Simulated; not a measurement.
# The first electron to leave Cs⁸⁺

Aim: remove one electron from each of the outer sub-shells of Cs⁸⁺ ([Kr] 4d10 5s1) in turn, let the ion relax, and find the cheapest removal. The parent's configuration is the lowest that an earlier search found at this level.

Program: a radial shooting solver on a logarithmic mesh, Libxc functionals. Level of theory: scalar-relativistic Kohn-Sham, PBEsol, spin-polarised, spherical densities, finite nucleus; open shells are filled with parallel spins first. These are calculated values, not measurements, unless marked.

3 further runs of the same task are left out: 3 set aside as unsound or not needed.

## (1) Starting point

- element: caesium (Z = 55)
- charge: +8
- electrons: 47
- configuration: [Kr] 4d10 5s1
- nuclear rms radius: 4.8041 fm

Outer shells as boxes (Hund's rule):

Cs⁸⁺
```
[Kr] core
4d [↑↓][↑↓][↑↓][↑↓][↑↓]
5s [↑ ]
```

In the logs a row gives level, spin channel, occupation and eigenvalue; Etot, Ekin, Encl (electron-nucleus), Eh (Hartree) and Exc are energies, all in hartree; err is the last residual, it the number of iterations.

## (2) The parent, Cs⁸⁺

From an earlier run at this level the parent has E = -7767.880273 hartree and these outer levels (eV):

```
  level  occupation  energy (eV)
  4s up           1      -326.90
4s down           1      -326.69
  4p up           3      -267.23
4p down           3      -266.97
  4d up           5      -179.96
4d down           5      -179.54
  5s up           1      -119.88
5s down           0      -118.01
```

## (3) Remove 5s: [Kr] 4d10

The run's settings:

```text
Z 55
configuration [Kr] 4d10
relativity scalar-relativistic
functional pbe_sol,pbe_sol
spin polarised
nucleus finite rms 4.8041 fm
c 137.035999084
```

The log of the run:

```text
1s      1   1.0000       -1319.71062210
2s      1   1.0000        -211.02455415
2p      1   3.0000        -189.83631104
3s      1   1.0000         -47.58329676
3p      1   3.0000         -40.76221395
3d      1   5.0000         -30.74165572
4s      1   1.0000         -12.68451043
4p      1   3.0000         -10.48669450
4d      1   5.0000          -7.26614078
1s      2   1.0000       -1319.71062210
2s      2   1.0000        -211.02455415
2p      2   3.0000        -189.83631104
3s      2   1.0000         -47.58329676
3p      2   3.0000         -40.76221395
3d      2   5.0000         -30.74165572
4s      2   1.0000         -12.68451043
4p      2   3.0000         -10.48669450
4d      2   5.0000          -7.26614078
Etot -7763.225181746608
Ekin 8179.092445791385
Encl -18570.2764863149
Eh 2812.913214243944
Exc -184.9543554670387
err 4.684720075085067e-09
it 14
```

E − E(parent) = 126.67 eV.

## (4) Remove 4d: [Kr] 4d9 5s1

Input: that of step 3 with these lines changed.

```diff
@@ -1,3 +1,3 @@
 Z 55
-configuration [Kr] 4d10
+configuration [Kr] 4d9 5s1
 relativity scalar-relativistic
```

The log of the run:

```text
1s      1   1.0000       -1320.12223053
2s      1   1.0000        -211.46847625
2p      1   3.0000        -190.27829070
3s      1   1.0000         -47.98971169
3p      1   3.0000         -41.16938514
3d      1   5.0000         -31.15717129
4s      1   1.0000         -13.02483476
4p      1   3.0000         -10.81428400
4d      1   5.0000          -7.57230350
5s      1   1.0000          -5.07631632
1s      2   1.0000       -1320.11774621
2s      2   1.0000        -211.45060692
2p      2   3.0000        -190.26364843
3s      2   1.0000         -47.97763056
3p      2   3.0000         -41.15628794
3d      2   5.0000         -31.14008044
4s      2   1.0000         -12.97215347
4p      2   3.0000         -10.76006541
4d      2   4.0000          -7.51376641
5s      2   0.0000          -4.98740496
Etot -7760.828907705327
Ekin 8176.986728087776
Encl -18549.493785470593
Eh 2795.975190246566
Exc -184.2970405690764
err 2.66568238681741e-09
it 15
```

E − E(parent) = 191.88 eV.

## (5) Remove 4p: [Ar] 3d10 4s2 4p5 4d10 5s1

Input: that of step 4 with these lines changed.

```diff
@@ -1,3 +1,3 @@
 Z 55
-configuration [Kr] 4d9 5s1
+configuration [Ar] 3d10 4s2 4p5 4d10 5s1
 relativity scalar-relativistic
```

The log of the run:

```text
1s      1   1.0000       -1320.28200429
2s      1   1.0000        -211.53596179
2p      1   3.0000        -190.35677265
3s      1   1.0000         -48.06055004
3p      1   3.0000         -41.24104690
3d      1   5.0000         -31.22222031
4s      1   1.0000         -13.06915379
4p      1   3.0000         -10.85521954
4d      1   5.0000          -7.60650126
5s      1   1.0000          -5.08406976
1s      2   1.0000       -1320.26295512
2s      2   1.0000        -211.52443181
2p      2   3.0000        -190.34062662
3s      2   1.0000         -48.04330624
3p      2   3.0000         -41.22204898
3d      2   5.0000         -31.20367527
4s      2   1.0000         -13.00939089
4p      2   2.0000         -10.79559727
4d      2   5.0000          -7.54640237
5s      2   0.0000          -5.00189092
Etot -7757.5842389667
Ekin 8173.457447854331
Encl -18540.103158332597
Eh 2793.2098874824133
Exc -184.1484159708466
err 3.1574952475715905e-09
it 15
```

E − E(parent) = 280.17 eV.

## (6) Remove 4s: [Ar] 3d10 4s1 4p6 4d10 5s1

The run's settings:

```text
Z 55
configuration [Ar] 3d10 4s1 4p6 4d10 5s1
relativity scalar-relativistic
functional pbe_sol,pbe_sol
spin polarised
nucleus finite rms 4.8041 fm
c 137.035999084
```

The log of the run:

```text
1s      1   1.0000       -1320.31326204
2s      1   1.0000        -211.57341863
2p      1   3.0000        -190.38886367
3s      1   1.0000         -48.10368044
3p      1   3.0000         -41.28310109
3d      1   5.0000         -31.26459150
4s      1   1.0000         -13.09298113
4p      1   3.0000         -10.87641898
4d      1   5.0000          -7.62437123
5s      1   1.0000          -5.08748957
1s      2   1.0000       -1320.29090390
2s      2   1.0000        -211.55809862
2p      2   3.0000        -190.37350809
3s      2   1.0000         -48.08321746
3p      2   3.0000         -41.26206027
3d      2   5.0000         -31.24420997
4s      2   0.0000         -13.02945007
4p      2   3.0000         -10.81466829
4d      2   5.0000          -7.56380740
5s      2   0.0000          -5.00741158
Etot -7755.369704919329
Ekin 8170.638163915561
Encl -18533.719586838164
Eh 2791.797969100083
Exc -184.08625109680855
err 1.899169669151291e-09
it 14
```

E − E(parent) = 340.43 eV.

## (7) Results

```
     case         final configuration  Δ-SCF (eV)  −ε of the level emptied (eV)
remove 5s                   [Kr] 4d10      126.67                        119.88
remove 4d                [Kr] 4d9 5s1      191.88                        179.54
remove 4p  [Ar] 3d10 4s2 4p5 4d10 5s1      280.17                        266.97
remove 4s  [Ar] 3d10 4s1 4p6 4d10 5s1      340.43                        326.69
```

Removal from 5s costs least (126.67 eV), ahead of 4d (191.88 eV). 5s is also the highest occupied level of the parent. NIST lists 125.6 eV (semi-empirical), between the same two configurations. 

Time and hardware: 5 timed runs behind this needed 0.19 to 0.21 s of wall time each (median 0.2 s), on one thread (processor not recorded).
